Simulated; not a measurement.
# TiSn: optical response, part 3 of 4

The task, for TiSn: find the equilibrium cell, relax to small forces and stress, compute the optical spectrum and estimate band transport.

DFT PBEsol, scalar-relativistic, plane waves, PAW. The steps go on from the part before. This is a trial structure built by rule; it need not be a known or stable form of this composition.

**5. A stricter relaxation, with the smearing for a metal**

Response runs need a geometry at rest under their own mesh and occupations; hence this stricter relaxation.

Input file input.yaml:

```yaml
crystal:
  lattice:
    - [0.0, 2.7603065658, 2.7603065658]
    - [2.7603065658, 0.0, 2.7603065658]
    - [2.7603065658, 2.7603065658, 0.0]
  atoms:
    - { symbol: Ti, position: [0.0, 0.0, 0.0] }
    - { symbol: Sn, position: [0.5, 0.5, 0.5] }
basis:
  ecutwfc: 420
kpoints:
  mp_grid: { grid: [14, 14, 14] }
hamiltonian:
  xc: pbesol
scf:
  occupations: { method: fermi_dirac, width: 0.15 }
output:
  forces: true
  stress: true
  eigenvalues: true
relax:
  adjacent_minimum: "off"
  f_tol: 0.001
  max_steps: 60
  cell: { stress_tol: 0.01 }
```

The program printed:

```text
Warning: RAYON_NUM_THREADS=1 ignored (pool sized by the plan → 1); use --threads N
band count auto-derived: 18 (N_el = 26.0; filled up to band 13; 17 by the electrons, moments and atoms)
Engine: dft, x86_64-unknown-linux-gnu
Pseudopotentials: kind: paw
Pseudopotential: Ti, paw, valence charge 12, recommended cutoff 420 eV (normal), Ti.paw
Pseudopotential: Sn, paw, valence charge 14, recommended cutoff 420 eV (normal), Sn.paw
Functional definition: PBEsol
  exchange = pbesol_x
  correlation = pbesol_c
Crystal: 2 atoms, lattice volume = 42.063 Å³
Basis set: ecut = 420 eV, 869 PW (Γ), exchange–correlation on 54×54×54 points (8 copies of the dense FFT grid, shifted against one another)
Bands: 18, of which v1, the nominal top of the filled ones, is band 13 counted from 1 (12 counted from 0)
Symmetry: 48 space group operations
Space group: Fm-3m (ITA 225), of the structure as read, at distance tolerance 3.5e-5 Å
k-points: 104 of 2744
Non-local potential: Ti, projectors of the file, l = 0: 3, l = 1: 2, l = 2: 3, l = 3: 1
Non-local potential: Sn, projectors of the file, l = 0: 2, l = 1: 2, l = 2: 2, l = 3: 2
PAW form: soft (Blöchl's): semilocal exchange-correlation on the pseudo side does not see the compensation charge
PAW frozen core: Ti, regenerated for the run's functional, and the local potential with it (the file was generated under x = pbe(κ = 0.804, μ = 0.2195149727645171), c = pbe(β = 0.06672455060314922))
PAW frozen core: Sn, regenerated for the run's functional, and the local potential with it (the file was generated under x = pbe(κ = 0.804, μ = 0.2195149727645171), c = pbe(β = 0.06672455060314922))
PAW one-centre angular grid: Ti, 590 points (default); XC on 64 Gauss nodes
PAW one-centre angular grid: Sn, 590 points (default); XC on 64 Gauss nodes
Initial density: superposition of atomic densities (neutral atoms: chi_scale 0, normalization atom), corrected by the library's trained network
Initial wavefunctions: pseudopotential atomic-orbital guess
Functional: x = pbesol(κ = 0.804, μ = 0.12345679012345678), c = pbesol(β = 0.046)
SCF iter   1: F=—  HF=-8423.946731 eV  |F-HF|=—  |Δ(HF+E_count)|=         —  Δρ=1.14e-2  dr2=7.46e-2  ethr=1.77e-3  ⟨swp⟩=4.9  Hψ=9007  notcnv=0
preconditioner: auto → Kerker (q_TF=auto, 2.518 Å⁻¹)  [metal: Δε(μ)=0.024 eV  Ē_g=15.290 eV  σ=0.150 eV  W_gap=0.04  n_scr=14 (ndim 8)  ℏωp=24.3 eV  f_vac=0.000  D(μ)=0.96/eV (n_scr^D=8)]
SCF iter   2: F=—  HF=-8423.936897 eV  |F-HF|=—  |Δ(HF+E_count)|=   9.83e-3  Δρ=5.98e-3  dr2=2.29e-2  ethr=2.87e-4  ⟨swp⟩=1.3  Hψ=2768  notcnv=0
SCF iter   3: F=—  HF=-8423.932910 eV  |F-HF|=—  |Δ(HF+E_count)|=   3.99e-3  Δρ=6.77e-4  dr2=3.58e-4  ethr=8.79e-5  ⟨swp⟩=1.9  Hψ=2034  notcnv=0
SCF iter   4: F=—  HF=-8423.932880 eV  |F-HF|=—  |Δ(HF+E_count)|=   3.05e-5  Δρ=1.68e-4  dr2=1.28e-5  ethr=1.38e-6  ⟨swp⟩=2.0  Hψ=2250  notcnv=0
SCF iter   5: F=—  HF=-8423.932875 eV  |F-HF|=—  |Δ(HF+E_count)|=   4.94e-6  Δρ=3.79e-5  dr2=5.65e-7  ethr=4.92e-8  ⟨swp⟩=2.0  Hψ=2809  notcnv=0
SCF iter   6: F=—  HF=-8423.932875 eV  |F-HF|=—  |Δ(HF+E_count)|=   2.28e-7  Δρ=1.35e-5  dr2=1.06e-7  ethr=3.85e-10  ⟨swp⟩=6.3  Hψ=7811  notcnv=0
SCF iter   7: F=-8423.932875 eV  HF=-8423.932875 eV  |F-HF|=3.50e-9  |Δ(HF+E_count)|=   1.50e-8  Δρ=2.52e-6  dr2=4.56e-9  ethr=3.85e-10  ⟨swp⟩=4.8  Hψ=5721  notcnv=0
SCF 1 converged in 7 iterations: F = -8423.932875 eV  dr2 = 4.56e-9
relax step   1: F+E_penalty+E_count = -8423.93287461 eV  Δ(F+E_penalty+E_count) = +0.000e0 eV  max|allowed force component| = 3.409e-29 eV/Å  Δτ_max = 0.0000 Å  P = +0.159 GPa  Ω = 42.063 Å³  (7 SCF iters, dr2 threshold 1.00e-7 eV, accepted)
Crystal: 2 atoms, lattice volume = 42.209 Å³
Initial density: handed on by an earlier stage of this run
Initial wavefunctions: those handed on with the density
iter 1 solved again at ethr=1.20e-7 eV; its pass at ethr=3.10e-3 eV (dr2=3.12e-5 eV) is discarded
SCF iter   1: F=—  HF=-8423.932855 eV  |F-HF|=—  |Δ(HF+E_count)|=         —  Δρ=2.08e-4  dr2=3.34e-5  ethr=1.20e-7  ⟨swp⟩=2.0  Hψ=9967  notcnv=0
preconditioner: auto → Kerker (q_TF=auto, 2.517 Å⁻¹)  [metal: Δε(μ)=0.047 eV  Ē_g=15.164 eV  σ=0.150 eV  W_gap=0.08  n_scr=14 (ndim 8)  ℏωp=24.2 eV  f_vac=0.000  D(μ)=1.02/eV (n_scr^D=8)]
SCF iter   2: F=—  HF=-8423.932852 eV  |F-HF|=—  |Δ(HF+E_count)|=   2.68e-6  Δρ=1.25e-4  dr2=1.27e-5  ethr=1.20e-7  ⟨swp⟩=1.0  Hψ=1872  notcnv=0
SCF iter   3: F=—  HF=-8423.932849 eV  |F-HF|=—  |Δ(HF+E_count)|=   2.77e-6  Δρ=1.87e-5  dr2=2.65e-7  ethr=4.87e-8  ⟨swp⟩=1.9  Hψ=2044  notcnv=0
iter 4 did not close the SCF: its close was put off for the readings that it lacked (scf_convergence_deferred on its scf_iter line)
SCF iter   4: F=-8423.932849 eV  HF=-8423.932849 eV  |F-HF|=7.68e-10  |Δ(HF+E_count)|=   2.97e-8  Δρ=5.06e-6  dr2=6.56e-9  ethr=1.02e-9  ⟨swp⟩=2.0  Hψ=2774  notcnv=0
iter 5 did not close the SCF: its close was put off for the readings that it lacked (scf_convergence_deferred on its scf_iter line)
SCF iter   5: F=-8423.932849 eV  HF=-8423.932849 eV  |F-HF|=9.46e-11  |Δ(HF+E_count)|=   1.85e-9  Δρ=1.07e-6  dr2=5.00e-10  ethr=2.52e-11  ⟨swp⟩=2.9  Hψ=3365  notcnv=0
SCF iter   6: F=-8423.932849 eV  HF=-8423.932849 eV  |F-HF|=1.64e-11  |Δ(HF+E_count)|=  1.27e-11  Δρ=3.10e-7  dr2=4.42e-11  ethr=1.92e-12  ⟨swp⟩=1.0  Hψ=5832  notcnv=0
SCF 2 converged in 6 iterations: F = -8423.932849 eV  dr2 = 4.42e-11
relax step   2: F+E_penalty+E_count = -8423.93284921 eV  Δ(F+E_penalty+E_count) = +2.540e-5 eV  max|allowed force component| = 1.246e-29 eV/Å  Δτ_max = 0.0000 Å  P = -0.158 GPa  Ω = 42.209 Å³  energy of the carried Pulay correction = -2.536e-5 eV  (6 SCF iters, dr2 threshold 6.32e-8 eV, rejected (line search))
Crystal: 2 atoms, lattice volume = 42.134 Å³
iter 1 solved again at ethr=3.09e-8 eV; its pass at ethr=3.10e-3 eV (dr2=8.03e-6 eV) is discarded
SCF iter   1: F=—  HF=-8423.932897 eV  |F-HF|=—  |Δ(HF+E_count)|=         —  Δρ=1.07e-4  dr2=8.83e-6  ethr=3.09e-8  ⟨swp⟩=2.0  Hψ=9929  notcnv=0
preconditioner: auto → Kerker (q_TF=auto, 2.517 Å⁻¹)  [metal: Δε(μ)=0.048 eV  Ē_g=15.163 eV  σ=0.150 eV  W_gap=0.08  n_scr=14 (ndim 8)  ℏωp=24.3 eV  f_vac=0.000  D(μ)=1.02/eV (n_scr^D=8)]
SCF iter   2: F=—  HF=-8423.932902 eV  |F-HF|=—  |Δ(HF+E_count)|=   4.06e-6  Δρ=6.42e-5  dr2=3.35e-6  ethr=3.09e-8  ⟨swp⟩=1.0  Hψ=1872  notcnv=0
SCF iter   3: F=—  HF=-8423.932899 eV  |F-HF|=—  |Δ(HF+E_count)|=   2.76e-6  Δρ=9.53e-6  dr2=6.88e-8  ethr=1.29e-8  ⟨swp⟩=1.8  Hψ=2038  notcnv=0
SCF iter   4: F=—  HF=-8423.932898 eV  |F-HF|=—  |Δ(HF+E_count)|=   5.18e-7  Δρ=2.59e-6  dr2=1.71e-9  ethr=2.65e-10  ⟨swp⟩=2.0  Hψ=2789  notcnv=0
SCF iter   5: F=—  HF=-8423.932898 eV  |F-HF|=—  |Δ(HF+E_count)|=  4.57e-10  Δρ=5.49e-7  dr2=1.30e-10  ethr=6.57e-12  ⟨swp⟩=2.9  Hψ=3363  notcnv=0
SCF iter   6: F=—  HF=-8423.932898 eV  |F-HF|=—  |Δ(HF+E_count)|=  1.82e-12  Δρ=1.60e-7  dr2=1.17e-11  ethr=5.02e-13 (applied; sched 1.00e-12)  ⟨swp⟩=3.0  Hψ=3553  notcnv=0
SCF iter   7: F=-8423.932898 eV  HF=-8423.932898 eV  |F-HF|=0.00e0  |Δ(HF+E_count)|=  1.82e-12  Δρ=3.35e-8  dr2=4.63e-13  ethr=1.00e-12  ⟨swp⟩=4.2  Hψ=7377  notcnv=0
SCF 3 converged in 7 iterations: F = -8423.932898 eV  dr2 = 4.63e-13
relax step   3: F+E_penalty+E_count = -8423.93289828 eV  Δ(F+E_penalty+E_count) = -2.366e-5 eV  max|allowed force component| = 1.049e-28 eV/Å  Δτ_max = 0.0000 Å  P = +0.004 GPa  Ω = 42.134 Å³  energy of the carried Pulay correction = -1.237e-5 eV  (7 SCF iters, accepted)
Initial wavefunctions: pseudopotential atomic-orbital guess (no wavefunctions were taken with the density)
iter 1 solved again at ethr=1.84e-8 eV; its pass at ethr=3.10e-3 eV (dr2=4.77e-6 eV) is discarded
SCF iter   1: F=—  HF=-8423.932908 eV  |F-HF|=—  |Δ(HF+E_count)|=         —  Δρ=1.26e-6  dr2=1.04e-10  ethr=1.84e-8  ⟨swp⟩=3.6  Hψ=13550  notcnv=0
eigensolver tolerance schedule: the retry pair's looser diagonalisation over-reported the residual by 45855.91 of it (diagonalisation noise at 0.37 of the residual, at the tolerance the schedule requests for it); recorded, not acted on — ethr = c·dr2/N_el stays at c = 1.0e-1
preconditioner: auto → Kerker (q_TF=auto, 2.517 Å⁻¹)  [metal: Δε(μ)=0.048 eV  Ē_g=15.166 eV  σ=0.150 eV  W_gap=0.08  n_scr=14 (ndim 8)  ℏωp=24.3 eV  f_vac=0.000  D(μ)=1.02/eV (n_scr^D=8)]
SCF iter   2: F=—  HF=-8423.932909 eV  |F-HF|=—  |Δ(HF+E_count)|=   1.27e-6  Δρ=6.52e-7  dr2=3.36e-11  ethr=4.00e-13 (applied; sched 1.00e-12)  ⟨swp⟩=3.7  Hψ=4494  notcnv=0
SCF iter   3: F=—  HF=-8423.932909 eV  |F-HF|=—  |Δ(HF+E_count)|=  2.55e-11  Δρ=1.55e-7  dr2=3.95e-12  ethr=1.29e-13 (applied; sched 1.00e-12)  ⟨swp⟩=2.0  Hψ=2709  notcnv=0
iter 4 did not close the SCF: its close was put off for the readings that it lacked (scf_convergence_deferred on its scf_iter line)
SCF iter   4: F=-8423.932909 eV  HF=-8423.932909 eV  |F-HF|=1.82e-12  |Δ(HF+E_count)|=    0.00e0  Δρ=2.43e-8  dr2=1.32e-13  ethr=1.52e-14 (applied; sched 1.00e-12)  ⟨swp⟩=2.8  Hψ=2849  notcnv=0
iter 5 did not close the SCF: its close was put off for the readings that it lacked (scf_convergence_deferred on its scf_iter line)
SCF iter   5: F=-8423.932909 eV  HF=-8423.932909 eV  |F-HF|=1.82e-12  |Δ(HF+E_count)|=  3.64e-12  Δρ=6.76e-9  dr2=1.94e-14  ethr=3.08e-15 (applied; sched 1.00e-12)  ⟨swp⟩=1.0  Hψ=1872  notcnv=0
iter 6 did not close the SCF: its close was put off for the readings that it lacked (scf_convergence_deferred on its scf_iter line)
SCF iter   6: F=-8423.932909 eV  HF=-8423.932909 eV  |F-HF|=3.64e-12  |Δ(HF+E_count)|=  1.82e-12  Δρ=1.29e-9  dr2=5.84e-16  ethr=3.08e-15 (applied; sched 1.00e-12)  ⟨swp⟩=1.0  Hψ=1872  notcnv=0
iter 7 did not close the SCF: its close was put off for the readings that it lacked (scf_convergence_deferred on its scf_iter line)
SCF iter   7: F=-8423.932909 eV  HF=-8423.932909 eV  |F-HF|=0.00e0  |Δ(HF+E_count)|=  3.64e-12  Δρ=3.19e-10  dr2=5.54e-17  ethr=3.08e-15 (applied; sched 1.00e-12)  ⟨swp⟩=1.0  Hψ=1872  notcnv=0
SCF iter   8: F=-8423.932909 eV  HF=-8423.932909 eV  |F-HF|=0.00e0  |Δ(HF+E_count)|=    0.00e0  Δρ=7.44e-11  dr2=1.75e-18  ethr=1.00e-12  ⟨swp⟩=1.8  Hψ=4351  notcnv=0
SCF 4 converged in 8 iterations: F = -8423.932909 eV  dr2 = 1.75e-18
relax step   4: F+E_penalty+E_count = -8423.93290885 eV  Δ(F+E_penalty+E_count) = -1.058e-5 eV  max|allowed force component| = 1.294e-28 eV/Å  Δτ_max = 0.0000 Å  P = +0.004 GPa  Ω = 42.134 Å³  stress off target by 3.78e-3 GPa  SCF on the basis re-selected at this cell (its energy is not comparable with the rows above)  (8 SCF iters)
basis re-selected at this cell: Δ(F+E_penalty+E_count) = -1.058e-5 eV, ΔP = +0.000 GPa vs the last step (what re-selecting the basis moved, of the pressure what is left beyond the Pulay correction that the steps carried, after the strain that the cell walked since its last selection, with what the two solves' SCF thresholds leave and, on support functions, any second-order correction that the steps lacked; it is no measure of the basis error at this ecutwfc). This SCF's stress stands 3.78e-3 GPa from its target on what of the cell is left free (relax.cell.stress_tol is 1.00e-2 GPa) and its largest allowed force component is 1.29e-28 eV/Å (relax.f_tol is 1.00e-3 eV/Å): within both
SCF converged after 8 iterations
Free energy (F): -8423.932909 eV
Harris-Foulkes:  -8423.932909 eV  (|F-HF|=0.00e0)
Internal energy: -8423.851148 eV  (E = F + TS)
E sigma→0 (E₀):  -8423.892029 eV
Entropy (-TS):   -0.081761 eV (-40.880 meV/atom)
Fermi energy:    12.297377 eV
--- Per-component energies (eV) ---
  E_band       = -227.934201
  E_kinetic    = 461.701130
  E_local      = -1660.347807  (includes V_loc(G=0)·N_el)
  E_nonlocal   = -19.386425
  E_hartree    = 868.739552
  E_xc         = -476.470326
  E_vxc        = -219.287882  (∫ρ·V_xc dr)
  E_paw        = -5089.389179  (= ΣΔE_a)
  E_vpaw       = -528.092425  (= ΣTr[D̂ρ^β])
  E_aug_tail   = 0.000104  (compensation charges beyond the density's cutoff)
  E_ewald      = -2509.122422
  E_core_change = 0.424224  (= ΣΔE_core)
  E_smearing   = -0.081761  (= −TS)
  E_closure    = 0.000000  (closes the sum)
  Σ components = -8423.932909   (vs F -8423.932909, Δ=0.00e0)
--- Forces (eV/Å), atoms counted from 1 ---
  atom   1  Ti    -0.00000000     0.00000000    -0.00000000
  atom   2  Sn     0.00000000    -0.00000000    -0.00000000
  max |Σ_I F_I| component: 2.46e-28 eV/Å
--- Stress (GPa, compression-positive) ---
        0.003785       0.000000       0.000000
        0.000000       0.003785       0.000000
        0.000000       0.000000       0.003785
  P = ⅓ Tr σ = 0.0038 GPa (0.038 kbar)
--- Band table (eV; the first three rows and the last of 104) ---
  k-point 0: bands = ["-44.6486", "-21.0208", "-21.0208", "-21.0208", "-8.4987", "-8.4987", "-8.4240", "-8.4240", "-8.4240", "2.4258", "12.4300", "12.4300", "12.4300", "12.8673", "12.8673", "15.8408", "15.8408", "15.8408"]
  k-point 1: bands = ["-44.6484", "-21.0228", "-21.0213", "-21.0213", "-8.4968", "-8.4968", "-8.4233", "-8.4224", "-8.4224", "2.5045", "12.2882", "12.4167", "12.4167", "12.7486", "12.7486", "15.5096", "16.0452", "16.0452"]
  k-point 2: bands = ["-44.6480", "-21.0284", "-21.0228", "-21.0228", "-8.4915", "-8.4915", "-8.4215", "-8.4179", "-8.4179", "2.7385", "11.8261", "12.1885", "12.1885", "12.6921", "12.6921", "14.8630", "16.5361", "16.5361"]
  k-point 103: bands = ["-44.6451", "-21.0471", "-21.0426", "-21.0395", "-8.4975", "-8.4612", "-8.4151", "-8.3972", "-8.3672", "5.5989", "9.4196", "9.8546", "10.4503", "13.5750", "13.7056", "13.7080", "13.9867", "14.7525"]
--- Relaxed structure (3 steps of the walk, 2 accepted, 1 SCFs on fresh bases) ---
  F+E_penalty+E_count = -8423.93290885 eV   max|allowed force component| = 1.294e-28 eV/Å   (the final SCF, on the basis selected at the relaxed cell)
  cell:  # Å, volume = 42.1342 Å³
    - [-5.095372032895588e-35, 2.761858649469196, 2.761858649469196]
    - [2.761858649469196, -7.643058049343385e-35, 2.761858649469196]
    - [2.761858649469196, 2.761858649469196, -2.8024546180925743e-34]
  atoms:
    - { symbol: Ti, position: [3.966097240132004e-47, -3.305081033443337e-47, -4.0983004814697373e-47] }
    - { symbol: Sn, position: [0.49999999999999994, 0.49999999999999994, 0.49999999999999994] }
```

Run time: 14 s. Hardware: 1 thread of an x86-64 CPU, shared host; peak memory 0.45 GiB.

The steps of the relaxation:

| step | E - E(step 1) (eV/cell) | largest force component (eV/Å) | pressure (GPa) | volume (Å³) |
| --- | --- | --- | --- | --- |
| 1 | 0.0000 | 0.0000 | 0.16 | 42.06 |
| 2 | 0.0000 | 0.0000 | -0.16 | 42.21 |
| 3 | 0.0000 | 0.0000 | 0.00 | 42.13 |
| 4 | 0.0000 | 0.0000 | 0.00 | 42.13 |

Step 1 is the start. Step 4 repeats the geometry before it on a plane-wave basis chosen anew for that cell, so its energy need not be comparable with the rows above.

Lengths and angles in the start's conventional setting:

|  | before | after | change |
| --- | --- | --- | --- |
| a (Å) | 5.521 | 5.524 | +0.1 % |
| b (Å) | 5.521 | 5.524 | +0.1 % |
| c (Å) | 5.521 | 5.524 | +0.1 % |
| volume (Å³/atom) | 21.03 | 21.07 | +0.2 % |
| shortest distance (Å) | 2.760 | 2.762 | +0.1 % |
| space group (0.01 Å) | Fm-3m | Fm-3m | same |

Forces and stress were held to the start's 48 operations: a distortion of lower symmetry was not tested.

(Continued in part 4 of 4.)
